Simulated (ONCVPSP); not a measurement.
# Md, ONCV: a sweep of the fcfact

One potential is built and tested. Then the fcfact is changed, to learn what it costs or gains.

Method: ONCVPSP 4.0.1, PBE, scalar-relativistic.

1 further run of the same task is left out (set aside as unsound or not needed).

## 1. Starting point

Typed settings, in words:

| Property | Result |
| --- | --- |
| element | mendelevium (Md, Z = 101) |
| type | optimised norm-conserving Vanderbilt (ONCV) |
| frozen core | [Xe] 4f14 5d10 5f12 |
| valence charge | 11 |
| reference configuration | 6s2 6p6 6d1 7s2 |
| partial waves | 6s+7s: rc 2.30 bohr, ncon 3, nbas 7, qcut 4.4 1/bohr, 2 projectors; 6p: rc 2.20 bohr, ncon 4, nbas 9, qcut 5.5 1/bohr, local; 6d: rc 4.00 bohr, ncon 4, nbas 8, qcut 3.8 1/bohr, 2 projectors, debl 3.9 Ha |
| local potential | the p channel |
| core correction | Teter function, fcfact 4, rcfact 1.25 |

The outer shells as boxes (Hund's rule for the drawing; the calculation is spin-unpolarised):

```
[Xe] core
4f [↑↓][↑↓][↑↓][↑↓][↑↓][↑↓][↑↓]
5d [↑↓][↑↓][↑↓][↑↓][↑↓]
5f [↑↓][↑↓][↑↓][↑↓][↑↓][↑ ][↑ ]
6s [↑↓]
6p [↑↓][↑↓][↑↓]
6d [↑ ][  ][  ][  ][  ]
7s [↑↓]
```

## 2. Generation of the first potential

The input, Md.dat:

```
# ATOM AND REFERENCE CONFIGURATION
# atsym  z   nc   nv     iexc    psfile
  Md 101.00   14    4        4      upf
#
#   n    l    f
    1    0    2.00
    2    0    2.00
    2    1    6.00
    3    0    2.00
    3    1    6.00
    3    2   10.00
    4    0    2.00
    4    1    6.00
    4    2   10.00
    4    3   14.00
    5    0    2.00
    5    1    6.00
    5    2   10.00
    5    3   12.00
    6    0    2.00
    6    1    6.00
    6    2    1.00
    7    0    2.00
#
# PSEUDOPOTENTIAL AND OPTIMIZATION
# lmax
    2
#
#   l,   rc,      ep,       ncon, nbas, qcut
    0    2.30    0.00    3    7    4.40
    1    2.20    0.00    4    9    5.50
    2    4.00    0.00    4    8    3.80
#
# LOCAL POTENTIAL
# lloc, lpopt,  rc(5),   dvloc0
    1    5    2.20    0.00
#
# VANDERBILT-KLEINMAN-BYLANDER PROJECTORs
# l, nproj, debl
    0    2    0.60
    1    0    1.00
    2    2    3.90
#
# MODEL CORE CHARGE
# icmod, fcfact, rcfact
    3    4.00    1.25
#
# LOG DERIVATIVE ANALYSIS
# epsh1, epsh2, depsh
   -4.00    5.00    0.02
#
# OUTPUT GRID
# rlmax, drl
    6.00    0.01
#
# TEST CONFIGURATIONS
# ncnf
    4
# nvcnf
#   n    l    f
    4
    6    0    2.00
    6    1    6.00
    6    2    1.00
    7    0    1.00
#
    4
    6    0    2.00
    6    1    6.00
    6    2    1.00
    7    0    0.00
#
    4
    6    0    2.00
    6    1    6.00
    6    2    0.00
    7    0    0.00
#
    5
    6    0    2.00
    6    1    6.00
    6    2    0.00
    7    0    2.00
    7    1    1.00
#
```

Started as:

```sh
$ oncvpsp.x < Md.dat > Md.out
```

The output, Md.out (without the consistency checks and plot data):

```text
ONCVPSP  (Optimized Norm-Conservinng Vanderbilt PSeudopotential)
scalar-relativistic version 4.0.1

#   n    l    f        energy (Ha)
    1    0    2.00    -5.3910725E+03
    2    0    2.00    -1.0461199E+03
    2    1    6.00    -8.3422701E+02
    3    0    2.00    -2.7181094E+02
    3    1    6.00    -2.1430863E+02
    3    2   10.00    -1.7205534E+02
    4    0    2.00    -7.2961932E+01
    4    1    6.00    -5.4288671E+01
    4    2   10.00    -3.8185809E+01
    4    3   14.00    -2.2006559E+01
    5    0    2.00    -1.6962795E+01
    5    1    6.00    -1.0964102E+01
    5    2   10.00    -5.4193853E+00
    5    3   12.00    -3.8245576E-01
    6    0    2.00    -2.4436045E+00
    6    1    6.00    -1.0557774E+00
    6    2    1.00    -5.5135188E-02
    7    0    2.00    -1.8286014E-01

Reference configufation results
  iterations    33
  all-electron total energy (Ha)   -3.56537431D+04

Begin loop to  construct optimized pseudo wave functions
and semi-local pseudopoentials for all angular momenta

Calculating optimized projector #   1

 for l=   0

    Fraction of norm inside rc  0.988592
    Optimizing pswf for qcut=   4.41 a_B^-1,  ecut=   9.72 Ha
    Residual kinetic energy error=  5.70D-06 Ha

    Energy error per electron        Cutoff
         Ha          eV             Ha
         0.01000     0.27211        3.81
         0.00100     0.02721        5.02
         0.00010     0.00272        6.06
         0.00001     0.00027        8.05

Calculating optimized projector #   2

 for l=   0

    Fraction of norm inside rc  0.132532
    Optimizing pswf for qcut=   4.41 a_B^-1,  ecut=   9.72 Ha
    Residual kinetic energy error=  5.24D-05 Ha

    Energy error per electron        Cutoff
         Ha          eV             Ha
         0.01000     0.27211        3.01
         0.00100     0.02721        4.29
         0.00010     0.00272        8.86
         0.00001     0.00027       29.65

Calculating optimized projector #   1

 for l=   1

    Fraction of norm inside rc  0.885793
    Optimizing pswf for qcut=   5.50 a_B^-1,  ecut=  15.12 Ha
    Residual kinetic energy error=  8.95D-06 Ha

    Energy error per electron        Cutoff
         Ha          eV             Ha
         0.01000     0.27211        5.09
         0.00100     0.02721        7.12
         0.00010     0.00272       12.15
         0.00001     0.00027       14.98

   Wellstate for l =  2  n = 11
     eigenvalue =   3.8449
     asymptotic potential =   4.3449
     half-point radius =  6.3032

Calculating optimized projector #   1

 for l=   2

    Fraction of norm inside rc  0.741474
    Optimizing pswf for qcut=   3.80 a_B^-1,  ecut=   7.21 Ha
    Residual kinetic energy error=  6.28D-07 Ha

    Energy error per electron        Cutoff
         Ha          eV             Ha
         0.01000     0.27211        3.56
         0.00100     0.02721        4.76
         0.00010     0.00272        5.65
         0.00001     0.00027        6.58

Calculating optimized projector #   2

 for l=   2

    Fraction of norm inside rc  0.205018
    Optimizing pswf for qcut=   3.80 a_B^-1,  ecut=   7.21 Ha
    Residual kinetic energy error=  2.80D-04 Ha

    Energy error per electron        Cutoff
         Ha          eV             Ha
         0.01000     0.27211        6.44
         0.00100     0.02721        7.33
         0.00010     0.00272       15.84
         0.00001     0.00027       21.09

Construct Vanderbilt / Kleinmman-Bylander projectors

B matrix Hermiticity error, ll=   0
   1   2    2.9290E-04

  Orthonormal projector coefficients  1.2320E+00 -4.2324E-01

B matrix Hermiticity error, ll=   2
   1   2    1.9400E-04

  Orthonormal projector coefficients -2.4470E+00  1.0378E+00

Model core correction analysis
  based on d2Exc/dn_idn_j

d2excae - all-electron derivatives

   -2.189487D-02   -1.707628D-02   -3.605683D-03   -1.251981D-03
   -1.707622D-02   -1.997564D-02   -8.187736D-03   -3.447116D-03
   -3.605603D-03   -8.187621D-03   -1.644453D-02   -1.832316D-02
   -1.251794D-03   -3.446385D-03   -1.832110D-02   -2.442308D-02

d2excps - pseudofunction derivatives with no core correction

   -5.815988D-02   -2.968470D-02   -4.004783D-03   -3.826173D-03
   -2.968718D-02   -2.978251D-02   -9.762843D-03   -4.332457D-03
   -4.004713D-03   -9.762665D-03   -1.942612D-02   -2.031413D-02
   -3.827142D-03   -4.331367D-03   -2.031128D-02   -2.604452D-02

rms 2nd derivative error    1.051453E-02

rmatch, rhocmatch    1.3971    3.1557

Teter function model core charge with specified parameters

d2excps - pseudofunction derivatives with core correction

   -3.510469D-02   -2.069590D-02   -3.462749D-03   -2.405026D-03
   -2.069595D-02   -2.362171D-02   -9.015724D-03   -3.994395D-03
   -3.462569D-03   -9.015640D-03   -1.894781D-02   -2.004892D-02
   -2.404859D-03   -3.993499D-03   -2.004595D-02   -2.568334D-02

rms 2nd derivative error    3.811785E-03

Pseudoatom total energy  -40.021615

Diagnostic tests using Vanderbilt-Kleinman-Bylander pseudopotentials
  1 or more projectors used as specified by nproj input data

   l    rcore       rmatch      e in        delta e   norm test  slope test

   0   2.3090990   2.3792083  -2.4436045   0.0000066   1.0003376   1.0003200
   0   2.3090990   2.3792083  -0.1828601   0.0000105   1.0000550   0.9999303

   1   2.2011960   2.2680291  -1.0557774  -0.0000009   0.9999979   1.0000018

   2   4.0036563   4.1252160  -0.0551352  -0.0000007   0.9986368   0.9986315
   2   4.0036563   4.1252160   3.8448648   0.0000003   0.9984822   0.9984822

 Testing for bound ghosts
   n   l    E NL Schr. Eq   E Basis Diag.   E Cutoff

   1   0       -2.443598       -2.443599     36.00
   2   0       -0.182850       -0.171648     36.00

   3   2       -0.055136       -0.054849     21.50

 Testing for highly-localized positive-energy ghosts
       l    <radius>/rc     E Basis Diag.   E Cutoff

       2        0.531286        4.260028     21.50  WARNING - GHOST(+)

Test configuration 0

   n   l     f        eae           eps        diff
   1   0  2.0000-5391.07245772
   2   0  2.0000-1046.11985491
   2   1  6.0000 -834.22701374
   3   0  2.0000 -271.81094293
   3   1  6.0000 -214.30863471
   3   2 10.0000 -172.05534185
   4   0  2.0000  -72.96193250
   4   1  6.0000  -54.28867114
   4   2 10.0000  -38.18580906
   4   3 14.0000  -22.00655905
   5   0  2.0000  -16.96279508
   5   1  6.0000  -10.96410187
   5   2 10.0000   -5.41938527
   5   3 12.0000   -0.38245576
   6   0  2.0000   -2.44360445   -2.44359783    6.62D-06
   6   1  6.0000   -1.05577740   -1.05577828   -8.78D-07
   6   2  1.0000   -0.05513519   -0.05513586   -6.77D-07
   7   0  2.0000   -0.18286014   -0.18284963    1.05D-05

    Total energies and differences
      AE_ref= -3.56537431D+04  AE_tst= -3.56537431D+04  dif=  0.00D+00
      PS_ref= -4.00216151D+01  PS_tst= -4.00216151D+01  dif=  7.82D-14
      PSP excitation error= -7.82D-14

Test configuration 1

   n   l     f        eae           eps        diff
   1   0  2.0000-5391.32184771
   2   0  2.0000-1046.36815970
   2   1  6.0000 -834.47530699
   3   0  2.0000 -272.05895224
   3   1  6.0000 -214.55664310
   3   2 10.0000 -172.30331087
   4   0  2.0000  -73.21002140
   4   1  6.0000  -54.53675626
   4   2 10.0000  -38.43387303
   4   3 14.0000  -22.25459840
   5   0  2.0000  -17.21082531
   5   1  6.0000  -11.21215156
   5   2 10.0000   -5.66739079
   5   3 12.0000   -0.63033103
   6   0  2.0000   -2.69185395   -2.68679872    5.06D-03
   6   1  6.0000   -1.30371713   -1.29692469    6.79D-03
   6   2  1.0000   -0.27605825   -0.27213293    3.93D-03
   7   0  1.0000   -0.39106175   -0.38593469    5.13D-03

    Total energies and differences
      AE_ref= -3.56537431D+04  AE_tst= -3.56534591D+04  dif=  2.84D-01
      PS_ref= -4.00216151D+01  PS_tst= -3.97398187D+01  dif=  2.82D-01
      PSP excitation error=  2.21D-03

Test configuration 2

psatom: WARNING lschvkbb convergence error n,l,iter=   3   2   4
ea(ii),et,emin,emax -6.009826E-02 -6.610809E-02 -6.610809E-02 -6.610809E-02
run_config: WARNING for fully non-local PS atom, stg. 1
 WARNING no output for configuration 3

Test configuration 3

psatom: WARNING lschvkbb convergence error n,l,iter=   3   2   3
ea(ii),et,emin,emax -5.513586E-02 -6.064945E-02 -6.064945E-02 -6.064945E-02
run_config: WARNING for fully non-local PS atom, stg. 1
 WARNING no output for configuration 4

Test configuration 4

   n   l     f        eae           eps        diff
   1   0  2.0000-5391.16864367
   2   0  2.0000-1046.21739843
   2   1  6.0000 -834.32455775
   3   0  2.0000 -271.90770348
   3   1  6.0000 -214.40537317
   3   2 10.0000 -172.15225103
   4   0  2.0000  -73.05872852
   4   1  6.0000  -54.38550952
   4   2 10.0000  -38.28269145
   4   3 14.0000  -22.10333503
   5   0  2.0000  -17.05996300
   5   1  6.0000  -11.06157546
   5   2 10.0000   -5.51757892
   5   3 12.0000   -0.48113088
   6   0  2.0000   -2.54452287   -2.53447640    1.00D-02
   6   1  6.0000   -1.15222300   -1.14444742    7.78D-03
   7   0  2.0000   -0.23399905   -0.22957957    4.42D-03
   7   1  1.0000   -0.07033591   -0.07323825   -2.90D-03

    Total energies and differences
      AE_ref= -3.56537431D+04  AE_tst= -3.56537125D+04  dif=  3.06D-02
      PS_ref= -4.00216151D+01  PS_tst= -3.99973423D+01  dif=  2.43D-02
      PSP excitation error=  6.30D-03
```

Wall time 5.4 s (1 thread, shared host).

All-electron and pseudo partial waves u(r) = r·R(r), from the program's wave files:

```
r (bohr)    6d AE   6d PS    6s AE   6s PS
   0.200   0.1343  0.0021   0.4132  0.3080
   0.400  -0.0788  0.0165  -0.5280  0.5783
   0.600  -0.2350  0.0519  -0.2205  0.7810
   0.800  -0.0946  0.1118   0.6364  0.8984
   1.000   0.1200  0.1933   1.0556  0.9277
   1.200   0.3015  0.2878   1.0799  0.8796
   1.400   0.4287  0.3839   0.9208  0.7751
   1.600   0.5081  0.4698   0.7153  0.6400
   1.800   0.5520  0.5365   0.5263  0.4983
   2.000   0.5713  0.5792   0.3741  0.3680
   2.200   0.5743  0.5978   0.2599  0.2596
   2.400   0.5668  0.5960   0.1777  0.1777
   2.600   0.5528  0.5798   0.1202  0.1201
   2.800   0.5348  0.5551   0.0806  0.0806
   3.000   0.5146  0.5272   0.0537  0.0537
   3.200   0.4929  0.4994   0.0357  0.0356
   3.400   0.4705  0.4733   0.0236  0.0236
   3.600   0.4478  0.4489   0.0155  0.0155
   3.800   0.4251  0.4257   0.0102  0.0102
   4.000   0.4025  0.4031   0.0067  0.0067
   4.200   0.3804  0.3809   0.0044  0.0044
   4.400   0.3588  0.3593   0.0029  0.0029
   4.600   0.3379  0.3384   0.0019  0.0019
   4.800   0.3179  0.3183   0.0012  0.0012
   5.000   0.2987  0.2991   0.0008  0.0008
   5.200   0.2804  0.2808   0.0005  0.0005
```

Densities times 4π (e/bohr³); a dash where the program caps the true core:

| r (bohr) | pseudo valence | true core | model core |
| --- | --- | --- | --- |
| 0.200 | 5.534 | – | 12.11 |
| 0.600 | 5.907 | – | 8.654 |
| 1.000 | 5.156 | 20.98 | 4.317 |
| 1.400 | 3.117 | 3.117 | 1.419 |
| 1.800 | 1.35 | 0.6522 | 0.2695 |
| 2.200 | 0.5309 | 0.1655 | 0.02036 |
| 2.600 | 0.2479 | 0.04729 | 8.546e-06 |
| 3.000 | 0.1388 | 0.01476 | 0.0002338 |
| 3.400 | 0.08553 | 0.004932 | 5.863e-06 |
| 3.800 | 0.0544 | 0.001737 | 1.203e-05 |
| 4.200 | 0.03455 | 0.0006357 | 1.598e-06 |
| 4.600 | 0.02172 | 0.00024 | 1.021e-06 |
| 5.000 | 0.01353 | 9.295e-05 | 3.851e-07 |

## 3. The configuration tests of the same run

2 tests gave no usable energy difference (6s2 6p6 6d1 7s0; 6s2 6p6 6d0 7s0).

Energies count from the reference configuration 6s2 6p6 6d1 7s2; the error is all-electron less pseudo.

```tsv
valence configuration	charge	ΔE all-electron (eV)	error AE − PS (meV)
6s2 6p6 6d1 7s1	+1	7.728	+60
6s2 6p6 6d0 7s2 7p1	0	0.832	+171
```

## 4. Does it scatter like the atom?

Taken from the files of the generation run. The phase is arctan(r·R′/R) of the radial function R, unwrapped, with energies in Ha. A pole is an energy at which the radial function vanishes at the test radius. The pseudo phase is shifted by a multiple of π to meet the all-electron one at the reference energy. Levels narrower than the energy grid can be missing from the poles. The last column is the largest difference on the grid between −0.5 and +0.5 Ha.

```tsv
channel	radius (bohr)	reference (Ha)	poles AE	poles PS	window around the reference with phases within 0.05 rad (Ha)	largest difference near zero (rad)
s	2.34	-0.18	-2.37, 2.57	-2.37, 2.19	below 2.4	0.005
p	2.23	-1.06	-0.64, 4.93	-0.66, 3.40	-1.5 to 0.0	0.101
d	4.05	-0.06	0.07, 1.34, 3.50	0.02, 1.21, 3.50, 4.31	-0.1 to 0.0	2.245
```

Phases (rad) along the scan:

```
E (Ha)    d AE     d PS    s AE    s PS
 -3.98   1.475    1.474   1.356   1.355
 -3.50   1.468    1.466   1.323   1.322
 -3.02   1.459    1.457   1.252   1.251
 -2.54   1.447    1.444  -0.406  -0.410
 -2.06   1.431    1.426  -1.756  -1.756
 -1.58   1.408    1.398  -1.864  -1.865
 -1.10   1.368    1.347  -1.987  -1.988
 -0.62   1.272    1.212  -2.233  -2.234
 -0.14  -0.084   -0.359  -2.952  -2.952
  0.34  -2.096   -4.341  -3.995  -4.001
  0.82  -4.478   -4.638  -4.387  -4.397
  1.30  -4.701   -4.726  -4.542  -4.557
  1.78  -4.848   -4.799  -4.626  -4.649
  2.26  -6.533   -5.000  -4.683  -4.723
  2.74  -7.720   -7.598  -4.728  -4.811
  3.22  -7.820   -7.812  -4.771  -5.023
  3.70  -7.877   -7.877  -4.819  -6.997
  4.18  -7.950   -8.016  -4.885  -7.652
  4.66  -8.327  -11.096  -5.003  -7.764
```

## 5. Convergence and ghost test

Read off the output, the cutoffs (Ha) at which the residual kinetic energy of the hardest occupied pseudo-wave falls to 1 and 0.1 mHa per electron: 7.1 Ha and 12 Ha.

The program's own ghost test: no bound ghost flagged; GHOST(+) flagged for d at 115.9 eV.

Cutoff (Ha) at which the first wave of each channel reaches a given error (Ha per electron):

```
  error    s     p    d
1.0e-02  3.8   5.1  3.6
3.2e-03  4.5   5.9  4.2
1.0e-03  5.0   7.1  4.8
3.2e-04  5.5  10.4  5.2
1.0e-04  6.1  12.1  5.6
3.2e-05  7.0  13.6  6.1
1.0e-05  8.1  15.0  6.6
```

(Part 1 of 2 ends here.)
